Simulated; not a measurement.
# MgZn3: convergence and cost

The task here is to estimate one member of a computed series from the others.

Method: DFT PBEsol, scalar-relativistic, plane waves, PAW.

1 further run of the same task is left out (it didn't finish).

### The structure to begin with

Symmetry: Pmm2, No. 25, orthorhombic system. Conventional cell: a = 2.902 Å, b = 4.676 Å, c = 4.882 Å, α = 90.00°, β = 90.00°, γ = 90.00°. Mg (site symmetry mm2) has 10 Zn at 2.82 to 2.87 Å and 2 Mg at 2.90 Å as nearest neighbours. Around Zn (site symmetry mm2) lie 10 Zn at 2.81 to 2.90 Å and 2 Mg at 2.86 Å. Zn (site symmetry mm2) has 8 Zn at 2.81 to 2.90 Å and 4 Mg at 2.87 Å as nearest neighbours. Around Zn (site symmetry mm2) lie 4 Mg at 2.82 to 2.86 Å and 8 Zn at 2.83 to 2.90 Å.

Structure file:

```cif
data_structure
_symmetry_space_group_name_H-M 'P 1'
_symmetry_Int_Tables_number 1
_cell_length_a 2.9016
_cell_length_b 4.6758
_cell_length_c 4.8824
_cell_angle_alpha 90.000
_cell_angle_beta 90.000
_cell_angle_gamma 90.000
_cell_volume 66.24
loop_
_atom_site_label
_atom_site_type_symbol
_atom_site_fract_x
_atom_site_fract_y
_atom_site_fract_z
_atom_site_occupancy
Mg1 Mg 0.00000 0.50000 0.33532 1
Zn1 Zn 0.00000 0.00000 0.99675 1
Zn2 Zn 0.50000 0.00000 0.50361 1
Zn3 Zn 0.50000 0.50000 0.83099 1
```

Source of the structure: the Materials Project (structure only). It is taken as it stands there.

The first run:

File input.yaml:

```yaml
crystal:
  lattice:
    - [2.901596, 0.0, 0.0]
    - [0.0, 4.675775, 0.0]
    - [0.0, 0.0, 4.882362]
  atoms:
    - { symbol: Mg, position: [0.0, 0.5, 0.335325] }
    - { symbol: Zn, position: [0.0, 0.0, 0.996746] }
    - { symbol: Zn, position: [0.5, 0.0, 0.503607] }
    - { symbol: Zn, position: [0.5, 0.5, 0.830988] }
basis:
  ecutwfc: 420
kpoints:
  mp_grid: { grid: [6, 4, 4] }
hamiltonian:
  xc: pbesol
scf:
  occupations: { method: gaussian, width: 0.1 }
output:
  forces: true
  stress: true
  eigenvalues: true
```

Among the steps run: Quick check of gap, pressure and forces; The base run; Plane-wave cutoff: 250 eV; Plane-wave cutoff set to 300 eV; Plane-wave cutoff set to 350 eV.

One table of the session follows, with a row left open; its other results are not shown here.

It belongs to the step «The sweep of the plane-wave cutoff side by side». 

```
cutoff (eV)  ΔE (meV/atom)  pressure (GPa)  largest change of a force component (eV/Å)
        250            895           -0.52                                       0.153
        300              ?               ?                                           ?
        350           5.50           -3.59                                       0.002
        420           0.00           -3.57                                       0.000
```

Estimate the missing values for cutoff (eV) = 300.

Worked estimate for «ΔE (meV/atom)». A straight line through the neighbours (250, 895) and (350, 5.50) gives 895 + (5.50 − 895) × (300 − 250) / (350 − 250) = 450.2; a parabola fitted to 3 rows on both sides gives 320.6.

As computed: ΔE (meV/atom): 88.8; pressure (GPa): -3.24; largest change of a force component (eV/Å): 0.004. In «ΔE (meV/atom)» the line misses by +361.4 and the parabola by +231.8.

Caveats from the session: The last step in the plane-wave cutoff still changes the energy by 5.50 meV/atom: the series is not settled to 1 meV/atom. Warnings in the runs' records: cutoff below recommended.

Cost: 5 of the runs behind this (PBEsol single point; inputs of 4 atoms) took 5.9 to 61 s of wall time each (median 28 s), on 2 threads (processor not recorded). The program was a development build.
